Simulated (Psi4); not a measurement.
**wB97X/def2-SVP run of C2F6O (SMILES FC(F)(F)OC(F)(F)F)**

Aim: the vertical ionisation energy of C2F6O at wB97X/def2-SVP, from 2 runs. 

The results are computed with Psi4 1.11.

### 1 The system as given

The species is C2F6O (9 atoms), meant as a singlet with charge 0. As SMILES, `FC(F)(F)OC(F)(F)F`. The coordinates come from a PBE0-D4/def2-TZVP relaxation.

Bond lengths: F1–C2 1.316 Å, C2–F3 1.325 Å, C2–F4 1.324 Å, C2–O5 1.371 Å, O5–C6 1.371 Å, C6–F7 1.316 Å, C6–F8 1.324 Å, C6–F9 1.325 Å. Some angles: F1–C2–F3 109.4°, F1–C2–F4 108.9°, F1–C2–O5 106.5°, F3–C2–F4 108.3°, F3–C2–O5 112.3°, F4–C2–O5 111.4°, C2–O5–C6 120.1°, O5–C6–F7 106.5°, O5–C6–F8 111.4°, O5–C6–F9 112.3°.

### 2 A single-point energy at wB97X/def2-SVP

File calc.dat:

```
memory 2.2 GB

molecule m {
  0 1
  F      2.076690    -0.384510    -0.999750
  C      0.777760    -0.429490    -0.791080
  F      0.159870     0.303300    -1.706270
  F      0.367380    -1.682330    -0.915040
  O      0.570650     0.041580     0.479900
  C     -0.682950     0.436400     0.870810
  F     -0.666110     0.487120     2.186080
  F     -0.980110     1.637760     0.399820
  F     -1.623170    -0.409820     0.475530
  units angstrom
  symmetry c1
  no_reorient
  no_com
}

set {
  basis def2-SVP
  puream true
  e_convergence 1e-09
  d_convergence 1e-08
  scf_type pk
  dft_radial_points 99
  dft_spherical_points 590
}

E, wfn = energy("wb97x", return_wfn=True)
oeprop(wfn, "WIBERG_LOWDIN_INDICES", "DIPOLE", "MAYER_INDICES", title="WB97X")
```

Run with:

```
$ psi4 calc.dat calc.out -n 1
```

calc.out:

```text
[...]
  Running in c1 symmetry.
[...]
  Nuclear repulsion =  565.577163654716742
[...]
  Multiplicity = 1
[...]
  Nalpha       = 37
  Nbeta        = 37
[...]
    Number of basis functions: 126
[...]
   @RKS iter   1:  -749.52804745000651   -2.64349e-02   6.79679e-03 DIIS/ADIIS
[...]
   @RKS iter  11:  -749.78571246448769   -6.82121e-13   4.32390e-09 DIIS
[...]
    Orbital Energies [Eh]
    ---------------------
    Doubly Occupied:
       1A    -24.819786     2A    -24.819712     3A    -24.814855
       4A    -24.814825     5A    -24.813738     6A    -24.813648
       7A    -19.312055     8A    -10.607699     9A    -10.607681
      10A     -1.493314    11A     -1.475101    12A     -1.380292
      13A     -1.378136    14A     -1.374808    15A     -1.372009
      16A     -1.264813    17A     -0.918657    18A     -0.828716
      19A     -0.796405    20A     -0.773467    21A     -0.769876
      22A     -0.749711    23A     -0.742949    24A     -0.667307
      25A     -0.629713    26A     -0.624975    27A     -0.618782
      28A     -0.614314    29A     -0.594113    30A     -0.593858
      31A     -0.576546    32A     -0.569574    33A     -0.567357
      34A     -0.554176    35A     -0.553558    36A     -0.542081
[...]
  @RKS Final Energy:  -749.78571246448769
   => Energetics <=
    Nuclear Repulsion Energy =            565.5771636547167418
    One-Electron Energy =               -2164.7613014695184575
    Two-Electron Energy =                 908.9742758383690671
    DFT Exchange-Correlation Energy =     -59.5758504880550319
    Empirical Dispersion Energy =           0.0000000000000000
    VV10 Nonlocal Energy =                  0.0000000000000000
    Total Energy =                       -749.7857124644876876
[...]
 Multipole Moments:
 ------------------------------------------------------------------------------------
     Multipole            Electronic (a.u.)      Nuclear  (a.u.)        Total (a.u.)
 ------------------------------------------------------------------------------------
 L = 1.  Multiply by 2.5417464519 to convert [e a0] to [Debye]
 Dipole X            :          1.5878761           -1.6156969           -0.0278209
 Dipole Y            :          0.1155449           -0.1175788           -0.0020338
 Dipole Z            :          1.3354886           -1.3588832           -0.0233946
 Magnitude           :                                                    0.0364066
[...]
```

Wall time 32 s (1 thread of Intel Xeon Platinum 8375C at 2.90GHz (Ice Lake), shared host); peak memory 1.1 GiB.

### 3 The doublet cation, same level

File c2f6o.xyz:

```xyz
9
C2F6O
F      2.076690    -0.384510    -0.999750
C      0.777760    -0.429490    -0.791080
F      0.159870     0.303300    -1.706270
F      0.367380    -1.682330    -0.915040
O      0.570650     0.041580     0.479900
C     -0.682950     0.436400     0.870810
F     -0.666110     0.487120     2.186080
F     -0.980110     1.637760     0.399820
F     -1.623170    -0.409820     0.475530
```

File run.py:

```python
import psi4

psi4.set_memory(2200000000)
psi4.set_num_threads(1)
psi4.set_output_file('c2f6o.out', False)

with open('c2f6o.xyz') as f:
    atoms = ''.join(f.readlines()[2:])
molecule = psi4.geometry('1 2\n' + atoms + 'symmetry c1\nno_reorient\nno_com')

options = {'reference': 'uks', 'puream': True, 'e_convergence': 1e-09, 'd_convergence': 1e-08, 'scf_type': 'pk', 'dft_radial_points': 99, 'dft_spherical_points': 590, 'maxiter': 100}
psi4.set_options(options)

E, wfn = psi4.energy('wb97x/def2-SVP', molecule=molecule, return_wfn=True)
psi4.oeprop(wfn, 'DIPOLE', 'LOWDIN_CHARGES', 'MAYER_INDICES')
print(f'wb97x/def2-SVP energy: {E:.10f} Eh')
for k, v in sorted(psi4.core.scalar_variables().items()):
    print(f'{k:45s} {v:18.10f}')
```

Run with:

```
$ python run.py
```

c2f6o.out:

```text
[...]
  Running in c1 symmetry.
[...]
  Nuclear repulsion =  565.577163654716742
[...]
  Multiplicity = 2
[...]
  Nalpha       = 37
  Nbeta        = 36
[...]
    Number of basis functions: 126
[...]
   @UKS iter   1:  -748.99212396314647    5.09489e-01   6.64858e-03 DIIS/ADIIS
[...]
   @UKS iter  20:  -749.26186594108651   -2.56932e-11   8.82957e-09 DIIS
[...]
   @S^2 Observed:                7.545025372E-01
[...]
    Orbital Energies [Eh]
    ---------------------
    Alpha Occupied:
       1A    -25.083247     2A    -25.083157     3A    -25.074130
       4A    -25.074056     5A    -25.057850     6A    -25.057820
       7A    -19.739234     8A    -10.877680     9A    -10.877659
      10A     -1.771485    11A     -1.729268    12A     -1.635497
      13A     -1.632585    14A     -1.628908    15A     -1.621142
      16A     -1.619476    17A     -1.239990    18A     -1.082963
      19A     -1.063337    20A     -1.051967    21A     -1.040013
      22A     -1.000171    23A     -0.986003    24A     -0.951438
      25A     -0.931701    26A     -0.880192    27A     -0.871583
      28A     -0.864378    29A     -0.859719    30A     -0.853664
      31A     -0.838553    32A     -0.823532    33A     -0.821561
      34A     -0.817955    35A     -0.807770    36A     -0.795796
[...]
  @UKS Final Energy:  -749.26186594108651
   => Energetics <=
    Nuclear Repulsion Energy =            565.5771636547167418
    One-Electron Energy =               -2145.1102576919238345
    Two-Electron Energy =                 889.5498104447049172
    DFT Exchange-Correlation Energy =     -59.2785823485843437
    Empirical Dispersion Energy =           0.0000000000000000
    VV10 Nonlocal Energy =                  0.0000000000000000
    Total Energy =                       -749.2618659410865121
[...]
 Multipole Moments:
 ------------------------------------------------------------------------------------
     Multipole            Electronic (a.u.)      Nuclear  (a.u.)        Total (a.u.)
 ------------------------------------------------------------------------------------
 L = 1.  Multiply by 2.5417464519 to convert [e a0] to [Debye]
 Dipole X            :          1.8766640           -1.6156969            0.2609670
 Dipole Y            :          0.1366265           -0.1175788            0.0190478
 Dipole Z            :          1.5783648           -1.3588832            0.2194816
 Magnitude           :                                                    0.3415242
[...]
```

On the terminal:

```text
wb97x/def2-SVP energy: -749.2618659411 Eh
CURRENT ENERGY                                   -749.2618659411
CURRENT REFERENCE ENERGY                         -749.2618659411
DD SOLVATION ENERGY                                 0.0000000000
DFT FUNCTIONAL TOTAL ENERGY                      -749.2618659411
DFT TOTAL ENERGY                                 -749.2618659411
DFT VV10 ENERGY                                     0.0000000000
DFT XC ENERGY                                     -59.2785823486
GRID ELECTRONS ALPHA                               36.9999996521
GRID ELECTRONS BETA                                35.9999994657
GRID ELECTRONS TOTAL                               72.9999991179
NUCLEAR REPULSION ENERGY                          565.5771636547
ONE-ELECTRON ENERGY                             -2145.1102576919
PCM POLARIZATION ENERGY                             0.0000000000
PE ENERGY                                           0.0000000000
SCF ITERATION ENERGY                             -749.2618659411
SCF ITERATIONS                                     20.0000000000
SCF TOTAL ENERGY                                 -749.2618659411
TWO-ELECTRON ENERGY                               889.5498104447
XC GRID RADIAL POINTS                              99.0000000000
XC GRID SPHERICAL POINTS                          590.0000000000
XC GRID TOTAL POINTS                           495012.0000000000
```

It took 76 s on 1 thread of Intel Xeon Platinum 8375C at 2.90GHz (Ice Lake), shared host; peak memory 1.1 GiB.

### 4 Summary of results

Level: wB97X/def2-SVP.

```
                                          quantity          value
                       singlet C2F6O: total energy  -749.78571 Eh
                      singlet C2F6O: dipole moment         0.09 D
                        singlet C2F6O: HOMO energy      -13.85 eV
                        singlet C2F6O: LUMO energy        6.42 eV
                      singlet C2F6O: HOMO–LUMO gap       20.27 eV
                      doublet cation: total energy  -749.26187 Eh
doublet cation: HOMO energy (highest over α and β)      -21.53 eV
 doublet cation: LUMO energy (lowest over α and β)      -14.58 eV
                              doublet cation: ⟨S²⟩          0.755
vertical ionisation energy (to the doublet cation)      14.255 eV
```

The vertical ionisation energy comes to 14.25 eV (1375 kJ/mol). −ε(HOMO) before ionisation, 13.85 eV, is 0.41 eV below this ionisation energy.
